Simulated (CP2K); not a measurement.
# GFN2-xTB run of SiSbH4ClO (SMILES [OH][SbH][SiH2]Cl)

Aim: the vertical electron affinity of SiSbH4ClO at GFN2-xTB, from 2 runs. 

Program for the calculation: CP2K 2026.2.

3 further runs of the same task are left out: 1 that didn't finish, 2 set aside as unsound or not needed.

### 1 The structure to begin with

SiSbH4ClO: 8 atoms, total charge 0, spin state singlet. SMILES: `[OH][SbH][SiH2]Cl`. Geometry: a GFN2-xTB relaxation, a rough one for these elements and not checked as a minimum. This is one conformer, not always the lowest.

Bond lengths: O1–Sb2 1.983 Å, Sb2–Si3 2.543 Å, Si3–Cl4 2.029 Å, O1–H5 0.955 Å, Sb2–H6 1.724 Å, Si3–H7 1.465 Å, Si3–H8 1.459 Å. Angles: O1–Sb2–Si3 86.9°, Sb2–Si3–Cl4 105.8°, O1–Sb2–H6 93.0°, Si3–Sb2–H6 89.1°, Sb2–O1–H5 113.3°, Sb2–Si3–H7 115.7°, Sb2–Si3–H8 114.9°, Cl4–Si3–H7 105.8°, Cl4–Si3–H8 106.7°, H7–Si3–H8 107.2°.

### 2 Energy and forces at GFN2-xTB

The input, molecule.xyz:

```xyz
8

O     -1.447620     1.145580    -0.735340
Sb     0.399400     1.452560    -0.083170
Si     0.594870    -1.072960     0.140630
Cl     2.037870    -1.632400    -1.170760
H     -1.911100     1.952860    -0.948930
H     -0.099350     1.533090     1.565470
H      1.034970    -1.563020     1.449100
H     -0.609050    -1.815710    -0.217000
```

The input, gas.inp:

```
&GLOBAL
  PROJECT_NAME gas
  RUN_TYPE ENERGY_FORCE
  PRINT_LEVEL MEDIUM
&END GLOBAL
&FORCE_EVAL
  METHOD QUICKSTEP
  &DFT
    &QS
      METHOD XTB
      EPS_DEFAULT 1.0E-10
      &XTB
        GFN_TYPE TBLITE
        &TBLITE
          METHOD GFN2
        &END TBLITE
        CHECK_ATOMIC_CHARGES F
      &END XTB
    &END QS
    &POISSON
      PERIODIC NONE
      POISSON_SOLVER ANALYTIC
    &END POISSON
    &SCF
      SCF_GUESS ATOMIC
      EPS_SCF 1.0E-07
      MAX_SCF 150
      ADDED_MOS 8
      &DIAGONALIZATION
        ALGORITHM STANDARD
      &END DIAGONALIZATION
      &MIXING
        METHOD DIRECT_P_MIXING
        ALPHA 0.4
      &END MIXING
      &SMEAR ON
        METHOD FERMI_DIRAC
        ELECTRONIC_TEMPERATURE [K] 300
      &END SMEAR
    &END SCF
    # extra output
    &PRINT
      &MOMENTS
        PERIODIC F
        REFERENCE COM
        MAX_MOMENT 1
      &END MOMENTS
      &MO ON
        ENERGIES T
        OCCUPATION_NUMBERS T
        NDIGITS 6
        &EACH
          QS_SCF 0
        &END EACH
        ADD_LAST NUMERIC
      &END MO
      &HIRSHFELD OFF
      &END HIRSHFELD
    &END PRINT
  &END DFT
  # atoms, cell and kinds
  &SUBSYS
    &CELL
      ABC 19.9 19.8 18.7
      PERIODIC NONE
    &END CELL
    &TOPOLOGY
      COORD_FILE_NAME molecule.xyz
      COORD_FILE_FORMAT XYZ
      &CENTER_COORDINATES
      &END CENTER_COORDINATES
    &END TOPOLOGY
  &END SUBSYS
  # extra output
  &PRINT
    &FORCES ON
    &END FORCES
  &END PRINT
&END FORCE_EVAL
```

Launch:

```
OMP_NUM_THREADS=1 cp2k.psmp -i gas.inp -o gas.out
```

What it wrote:

```text
CP2K| version string:                                       CP2K version 2026.2
[...]
 GLOBAL| Method name                                                        CP2K
[...]
 GLOBAL| Run type                                                   ENERGY_FORCE
[...]
                             - Atoms:                                          8
[...]
                             - Spherical basis functions:                     35
[...]
 Number of electrons:                                                         26
[...]
  *** SCF run converged in    25 steps ***
[...]
  Fermi energy:                                                -0.25976569274181
[...]
 TB_DIPOLE| Moment [Debye]          0.22818368       1.36157146       1.02482883
 TB_DIPOLE| Derivative [a.u.]       0.00000000       0.00000000       0.00000000
[...]
 ENERGY| Total FORCE_EVAL ( QS ) energy [hartree]            -14.662386454999192
 FORCES| Atomic forces [hartree/bohr]
 FORCES|   Atom     x               y               z               |f|
 FORCES|      1  1.27953107E-05 -6.68945259E-05  1.13957131E-04   1.32758522E-04
 FORCES|      2 -2.35574540E-06  1.79501352E-04 -9.39120272E-05   2.02597517E-04
 FORCES|      3 -4.97717302E-05 -3.31810373E-04 -4.96528647E-05   3.39176584E-04
 FORCES|      4 -2.80509042E-05  1.05628700E-04  2.00498120E-04   2.28350107E-04
 FORCES|      5 -6.56144928E-05 -1.57706135E-05 -7.58447736E-07   6.74874000E-05
 FORCES|      6  1.50859463E-04  2.19493888E-05 -1.37488053E-05   1.53066596E-04
 FORCES|      7 -6.63934980E-05  4.88295923E-05 -4.03414409E-05   9.17597816E-05
 FORCES|      8  4.85315971E-05  5.85664785E-05 -1.16041665E-04   1.38748032E-04
 FORCES| Sum     2.08437868E-17 -6.70985619E-17  1.26621261E-16
 FORCES| Total atomic force                                       1.44808923E-16
[...]
```

Run time: 0.33 s. Hardware: 1 thread of Arm Neoverse V1, shared host.

### 3 The doublet anion

molecule.xyz is that of step 2.

The input, mol.inp:

```
&GLOBAL
    PROJECT_NAME mol
    RUN_TYPE ENERGY_FORCE
    PRINT_LEVEL MEDIUM
&END GLOBAL
&FORCE_EVAL
    METHOD Quickstep
    &DFT
        CHARGE -1
        MULTIPLICITY 2
        UNRESTRICTED_KOHN_SHAM T
        &QS
            METHOD XTB
            EPS_DEFAULT 1.0E-10
            &XTB
                GFN_TYPE TBLITE
                &TBLITE
                    METHOD GFN2
                &END TBLITE
                CHECK_ATOMIC_CHARGES F
            &END XTB
        &END QS
        &POISSON
            PERIODIC NONE
            POISSON_SOLVER ANALYTIC
        &END POISSON
        &SCF
            SCF_GUESS ATOMIC
            EPS_SCF 1.0E-07
            MAX_SCF 150
            ADDED_MOS 8
            &DIAGONALIZATION
                ALGORITHM STANDARD
            &END DIAGONALIZATION
            &MIXING
                METHOD DIRECT_P_MIXING
                ALPHA 0.4
            &END MIXING
        &END SCF
        &PRINT
            &MOMENTS
                PERIODIC F
                REFERENCE COM
                MAX_MOMENT 1
            &END MOMENTS
            &MO ON
                ENERGIES T
                OCCUPATION_NUMBERS T
                NDIGITS 6
                &EACH
                    QS_SCF 0
                &END EACH
                ADD_LAST NUMERIC
            &END MO
            &HIRSHFELD OFF
            &END HIRSHFELD
        &END PRINT
    &END DFT
    &SUBSYS
        &CELL
            ABC 19.9 19.8 18.7
            PERIODIC NONE
        &END CELL
        &TOPOLOGY
            COORD_FILE_NAME molecule.xyz
            COORD_FILE_FORMAT XYZ
            &CENTER_COORDINATES
            &END CENTER_COORDINATES
        &END TOPOLOGY
    &END SUBSYS
    &PRINT
        &FORCES ON
        &END FORCES
    &END PRINT
&END FORCE_EVAL
```

Launch:

```
OMP_NUM_THREADS=1 cp2k.psmp mol.inp > mol.out
```

What it wrote:

```text
CP2K| version string:                                       CP2K version 2026.2
[...]
 GLOBAL| Method name                                                        CP2K
[...]
 GLOBAL| Run type                                                   ENERGY_FORCE
[...]
                             - Atoms:                                          8
[...]
                             - Spherical basis functions:                     35
[...]
 Number of electrons:                                                         14
[...]
  *** SCF run converged in    31 steps ***
[...]
  Fermi energy:                                                -0.03037167376748
[...]
 TB_DIPOLE| Moment [Debye]          0.76162410       4.37295391       0.01030851
 TB_DIPOLE| Derivative [a.u.]       0.00000000       0.00000000       0.00000000
[...]
 ENERGY| Total FORCE_EVAL ( QS ) energy [hartree]            -14.792804800151890
 FORCES| Atomic forces [hartree/bohr]
 FORCES|   Atom     x               y               z               |f|
 FORCES|      1 -4.71992331E-02 -6.77438548E-03 -4.76448792E-03   4.79203532E-02
 FORCES|      2  7.15830430E-02 -1.74582149E-02 -5.54137388E-03   7.38892965E-02
 FORCES|      3 -1.42465450E-02  5.73370530E-02 -2.82206522E-03   5.91478295E-02
 FORCES|      4  1.19903890E-02 -1.06866691E-02 -8.01247264E-03   1.79492073E-02
 FORCES|      5 -3.75150240E-03  1.34857988E-03 -3.51100138E-04   4.00196318E-03
 FORCES|      6 -1.82385105E-02  5.51893754E-04  1.52636498E-02   2.37892173E-02
 FORCES|      7  1.54026492E-03 -9.95741280E-03  5.03550021E-03   1.12640467E-02
 FORCES|      8 -1.67790583E-03 -1.43608444E-02  1.19234979E-03   1.45076158E-02
 FORCES| Sum    -7.32920669E-17 -2.77555756E-17  3.83807569E-17
 FORCES| Total atomic force                                       8.72650076E-17
[...]
```

It took 0.37 s on 1 thread of Arm Neoverse V1, shared host.

### 4 Summary of results

At GFN2-xTB:

```
                                                    quantity         value
                             singlet SiSbH4ClO: total energy  -14.66239 Eh
singlet SiSbH4ClO: dipole moment (from atomic charges alone)        1.72 D
                              singlet SiSbH4ClO: HOMO energy      -9.91 eV
                              singlet SiSbH4ClO: LUMO energy      -6.17 eV
                            singlet SiSbH4ClO: HOMO–LUMO gap       3.73 eV
                 singlet SiSbH4ClO: largest force on an atom    0.017 eV/Å
                                 doublet anion: total energy  -14.79280 Eh
           doublet anion: HOMO energy (highest over α and β)      -0.94 eV
            doublet anion: LUMO energy (lowest over α and β)      -0.69 eV
                     doublet anion: largest force on an atom    3.800 eV/Å
           vertical electron affinity (to the doublet anion)      3.549 eV
```

**Reading.** At fixed nuclei the extra electron is bound by 3.55 eV (82 kcal/mol). A minimal valence basis can't be trusted even for the sign of an electron affinity. xTB total energies overstate such differences by several eV unless an empirical shift is taken off; none is applied here. The dipole (singlet SiSbH4ClO) comes from point charges on the atoms alone, without atomic dipoles, so it is partial.
